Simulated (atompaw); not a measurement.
**A PAW (atompaw) potential for cobalt, from input to tests**

Do these settings give a usable potential? It is generated, then checked for scattering, ghosts and hardness.

The numbers are computed with atompaw 4.2.0.5 (PBEsol, scalar-relativistic, spin-unpolarised reference atom).

### Step 1. Starting point

Typed settings, in words:

```json
{
 "element": "cobalt (Co, Z = 27)",
 "type": "PAW",
 "frozen core": "[Ar]",
 "valence charge": "9",
 "reference configuration": "3d7 4s2 4p0",
 "partial waves": "4s (bound): rc 2.70 bohr; 4s channel at 0.75 Ry: rc 2.70 bohr; 4p (bound, empty): rc 2.70 bohr; 4p channel at 0.45 Ry: rc 2.70 bohr; 3d (bound): rc 1.10 bohr; 3d channel at 0.05 Ry: rc 1.10 bohr",
 "local potential": "bessel scheme, radius 2.10 bohr",
 "core correction": "smooth core density matched at 2.35 bohr",
 "augmentation charge": "besselshape compensation charge, radius 2.05 bohr; PAW radius 2.70 bohr; waves and projectors: custom rrkj gramschmidtortho"
}
```

The outer shells as boxes (Hund's rule for the drawing; the calculation is spin-unpolarised):

```
[Ar] core
3d [↑↓][↑↓][↑ ][↑ ][↑ ]
4s [↑↓]
4p [  ][  ][  ]
```

The nodes and maxima of the atom's own shells, from an earlier all-electron run, set the scale for the radii.

All-electron outer shells of the reference configuration (PBEsol, scalar-relativistic, ld1.x):

```
shell  level (eV)  outermost node (bohr)  outermost maximum (bohr)
   3s     -102.14                   0.31                      0.66
   3p      -65.51                   0.28                      0.68
   3d       -8.23                      –                      0.66
   4s       -5.49                   0.96                      2.32
   4p       -1.25                   1.05                      3.21
```

### Step 2. The generation run

Contents of Co.input:

```
Co 27
GGA-PBESOL scalarrelativistic loggrid 1500 logderivrange -3 5 201
4 4 3 0 0 0
4 1 0
3 2 7
0 0 0
c
c
c
v
c
c
v
v
2
2.70 2.05 2.10 2.35
y
0.75
n
y
0.45
n
y
0.05
n
custom rrkj gramschmidtortho besselshape
bessel
2.70
2.70
2.70
2.70
1.10
1.10
PWSCFOUT
UPFDX 0.0125d0 UPFXMIN -7.d0 UPFZMESH 27.d0
END
```

Command:

```sh
$ atompaw < Co.input > Co.log
```

What the program wrote to the file Co (summary file):

```text
 Completed calculations for Co (AE)

 Exchange-correlation type: GGA, Perdew-Burke-Ernzerhof modified (PBEsol)

 Radial integration grid is logarithmic 
 r0 =   3.0804019E-04 h =   8.3170852E-03   n =      1500 rmax =   8.0000000E+01

 Scalar relativistic calculation

 AEatom converged in  45 iterations
   nz     =  27.00
   delta  =       7.607650715819E-17

 All Electron Orbital energies:         
  n  l      occupancy      energy
  1  0      2.0000000E+00 -5.5752797E+02
  2  0      2.0000000E+00 -6.6007278E+01
  3  0      2.0000000E+00 -7.5069798E+00
  4  0      2.0000000E+00 -4.0346409E-01
  2  1      6.0000000E+00 -5.6553823E+01
  3  1      6.0000000E+00 -4.8149336E+00
  4  1      0.0000000E+00 -9.1678306E-02
  3  2      7.0000000E+00 -6.0488207E-01

 Total energy
   Total                    :    -2783.80402018282439

 ---
 Completed calculations for Co (SC)

 Exchange-correlation type: GGA, Perdew-Burke-Ernzerhof modified (PBEsol)

 Radial integration grid is logarithmic 
 r0 =   3.0804019E-04 h =   8.3170852E-03   n =      1500 rmax =   8.0000000E+01

 Scalar relativistic calculation

 SCatom converged in   2 iterations
   nz     =  27.00
   delta  =       3.184790547753E-17

 Valence Electron Orbital energies:         
  n  l      occupancy      energy
   4  0      2.0000000E+00 -4.0346409E-01
   4  1      0.0000000E+00 -9.1678305E-02
   3  2      7.0000000E+00 -6.0488207E-01

 Total energy
   Total                    :    -2783.80402017801498
   Valence                  :     -158.94529968966521

 PAW parameters: 
       lmax =            2
         rc =    2.7097682722785521     
        irc =         1093
   rc_shape =    2.0592944150529098     
    rc_vloc =    2.1113305666029571     
    rc_core =    2.3524454614270587     
   Vloc: truncated form - Vps(r)=A.sin(qr)/r for r<rc
   Projector type: RRKJ pseudization + Gram-Schmidt ortho.
   Bessel compensation charge shape zeroed at   2.0593E+00

 Number of basis functions     6
 No.   n  nodes  l      Energy         Cp coeff         Occ
  1    4    3    0   -0.4034641E+00  0.1000000E+01  0.2000000E+01
  2  999    4    0    0.7500000E+00  0.4119204E-01  0.0000000E+00
  3    4    2    1   -0.9167831E-01  0.1000000E+01  0.0000000E+00
  4  999    3    1    0.4500000E+00  0.1330159E-01  0.0000000E+00
  5    3    0    2   -0.6048821E+00  0.1000000E+01  0.7000000E+01
  6  999    1    2    0.5000000E-01  0.9301342E-02  0.0000000E+00

 Eigenvalues of overlap operator (in the basis of projectors):
    1        1.32748235E-02
    2        3.54247266E-01
    3        8.62505988E-01
    4        1.00118634E+00
    5        5.18184355E+00
    6        5.76085609E+00

 Orbital leakage outside PAW augmentation regions
   orb  is_core?  %out_of_sphere
   1 0    T           0.00
   2 0    T           0.00
   3 0    T           0.00
   4 0    F          49.65
   2 1    T           0.00
   3 1    T           0.03
   4 1    F          79.96
   3 2    F           2.62

 Summary of PAW energies
   Total valence energy     :   -158.94530351648535
   Smooth energy            :     64.79374990891705
   One center               :   -223.73905342540240
   Smooth kinetic           :     54.68133058660246
   Vloc energy              :     12.63628228863072
   Smooth exch-corr         :     -7.76768340970023
   One-center xc            :   -108.31675190049059
```

Run time: 6.9 s. Hardware: 1 thread of Intel Xeon 6975P-C, shared host.

All-electron and pseudo partial waves u(r) = r·R(r), from the program's wave files:

| r (bohr) | 4s AE | 4s PS | 3d AE | 3d PS |
| --- | --- | --- | --- | --- |
| 0.104 | 0.0861 | 0.0524 | 0.0888 | 0.0087 |
| 0.208 | 0.1490 | 0.1045 | 0.3417 | 0.0645 |
| 0.312 | -0.0125 | 0.1557 | 0.6027 | 0.1913 |
| 0.415 | -0.1766 | 0.2051 | 0.7923 | 0.3761 |
| 0.519 | -0.2635 | 0.2535 | 0.9037 | 0.5823 |
| 0.623 | -0.2686 | 0.2999 | 0.9483 | 0.7578 |
| 0.727 | -0.2150 | 0.3441 | 0.9461 | 0.8650 |
| 0.831 | -0.1275 | 0.3857 | 0.9150 | 0.8949 |
| 0.935 | -0.0249 | 0.4245 | 0.8677 | 0.8669 |
| 1.038 | 0.0792 | 0.4601 | 0.8129 | 0.8132 |
| 1.142 | 0.1793 | 0.4929 | 0.7549 | 0.7549 |
| 1.246 | 0.2705 | 0.5224 | 0.6972 | 0.6972 |
| 1.350 | 0.3507 | 0.5487 | 0.6417 | 0.6417 |
| 1.454 | 0.4194 | 0.5716 | 0.5893 | 0.5893 |
| 1.558 | 0.4770 | 0.5913 | 0.5404 | 0.5404 |
| 1.662 | 0.5240 | 0.6077 | 0.4953 | 0.4953 |
| 1.765 | 0.5612 | 0.6208 | 0.4541 | 0.4541 |
| 1.869 | 0.5901 | 0.6310 | 0.4161 | 0.4161 |
| 1.973 | 0.6115 | 0.6382 | 0.3812 | 0.3812 |
| 2.077 | 0.6261 | 0.6426 | 0.3494 | 0.3494 |
| 2.181 | 0.6348 | 0.6442 | 0.3204 | 0.3204 |
| 2.285 | 0.6384 | 0.6432 | 0.2939 | 0.2939 |
| 2.388 | 0.6377 | 0.6398 | 0.2698 | 0.2698 |
| 2.492 | 0.6333 | 0.6339 | 0.2476 | 0.2476 |
| 2.596 | 0.6256 | 0.6257 | 0.2272 | 0.2272 |
| 2.700 | 0.6153 | 0.6153 | 0.2086 | 0.2086 |

### Step 3. Does it scatter like the atom?

Taken from the files of the generation run. The phase is arctan(r·u′/u) with u = r·R, unwrapped, with energies in Ry. A pole is an energy at which the radial function vanishes at the test radius. The pseudo phase is shifted by a multiple of π to meet the all-electron one at the reference energy. Levels narrower than the energy grid can be missing from the poles. The last column is the largest difference on the grid between −1 and +1 Ry.

| channel | radius (bohr) | reference (Ry) | poles AE | poles PS | window around the reference with phases within 0.05 rad (Ry) | largest difference near zero (rad) |
| --- | --- | --- | --- | --- | --- | --- |
| s | 2.71 | -0.40 | 1.04 | 1.04 | below 3.2 | 0.000 |
| p | 2.71 | -0.09 | 1.99 | 1.98 | below 3.8 | 0.000 |
| d | 2.71 | -0.60 | -0.52, 3.69 | -0.52, 3.73 | the whole range | 0.000 |

Phases (rad) along the scan:

| E (Ry) | d AE | d PS | p AE | p PS |
| --- | --- | --- | --- | --- |
| -3.00 | 1.364 | 1.364 | 1.342 | 1.341 |
| -2.52 | 1.345 | 1.345 | 1.317 | 1.317 |
| -2.04 | 1.321 | 1.321 | 1.283 | 1.283 |
| -1.56 | 1.283 | 1.283 | 1.232 | 1.232 |
| -1.08 | 1.200 | 1.200 | 1.146 | 1.146 |
| -0.60 | -1.196 | -1.197 | 0.968 | 0.968 |
| -0.12 | -1.863 | -1.863 | 0.447 | 0.447 |
| 0.36 | -2.015 | -2.015 | -0.723 | -0.723 |
| 0.84 | -2.286 | -2.285 | -1.259 | -1.259 |
| 1.32 | -3.050 | -3.046 | -1.446 | -1.447 |
| 1.80 | -4.047 | -4.043 | -1.543 | -1.544 |
| 2.28 | -4.418 | -4.415 | -1.609 | -1.611 |
| 2.76 | -4.571 | -4.567 | -1.665 | -1.670 |
| 3.24 | -4.656 | -4.652 | -1.724 | -1.737 |
| 3.72 | -4.716 | -4.711 | -1.800 | -1.836 |
| 4.20 | -4.767 | -4.759 | -1.924 | -2.056 |
| 4.68 | -4.817 | -4.805 | -2.207 | -2.975 |

### Step 4. Cutoff and ghost test in a Bessel basis

A separate test, outside the generator: the pseudo-atom's Hamiltonian at the reference potential is diagonalised in spherical Bessel functions j_l(qr) that vanish at 20 bohr, with q² up to the cutoff.

All-electron valence levels (Ry): 4s -0.4035, 4p -0.0917, 3d -0.6049. The lowest levels of each channel (Ry) by cutoff; the last column sums, over occupied levels, occupation times the distance from the level at 400 Ry. A positive value at high cutoff is not a bound level.

| cutoff (Ry) | s #1 | p #1 | d #1 | f #1 | Σ f·Δε (mRy) |
| --- | --- | --- | --- | --- | --- |
| 8 | -0.4034 | -0.0916 | 0.0614 | 0.1124 | 4664.7 |
| 15 | -0.4035 | -0.0917 | 0.0609 | 0.1124 | 4660.8 |
| 30 | -0.4035 | -0.0917 | 0.0517 | 0.1124 | 4596.7 |
| 45 | -0.4035 | -0.0917 | -0.3200 | 0.1124 | 1994.4 |
| 60 | -0.4035 | -0.0917 | -0.5509 | 0.1124 | 378.4 |
| 90 | -0.4035 | -0.0917 | -0.6037 | 0.1124 | 8.9 |
| 140 | -0.4035 | -0.0917 | -0.6047 | 0.1124 | 1.5 |
| 160 | -0.4035 | -0.0917 | -0.6048 | 0.1124 | 0.8 |
| 200 | -0.4035 | -0.0917 | -0.6049 | 0.1124 | 0.4 |
| 400 | -0.4035 | -0.0917 | -0.6049 | 0.1124 | 0.0 |

The sum stays within 10 mRy from 90 Ry and within 1 mRy from 160 Ry. The sum leaves out empty levels, which can need more. Ghost test: no level below the all-electron spectrum of its channel (s, p, d, f tested).

### Step 5. Summary of results

```
                                                quantity                     value
               cutoffs for 10 and 1 mRy, occupied levels          90 Ry and 160 Ry
                                            bound ghosts                none found
largest phase difference near zero energy, channels read                 0.000 rad
         lowest eigenvalue of the overlap (Bessel basis)                 0.418 (s)
        share of valence orbitals outside the PAW sphere  4s 50 %, 4p 80 %, 3d 3 %
                                                UPF file                   written
```

**Reading.** By its cutoff, 90 Ry for the looser tolerance, it is hard. The slowest occupied level is 3d: taken alone it needs 120 Ry to come within 1 mRy, against 6 Ry or less for 4s. No bound ghost shows below the valence levels. Near zero energy the phases of the channels with partial waves agree within 0.001 rad. These are tests on the free atom; a crystal test is still owed.
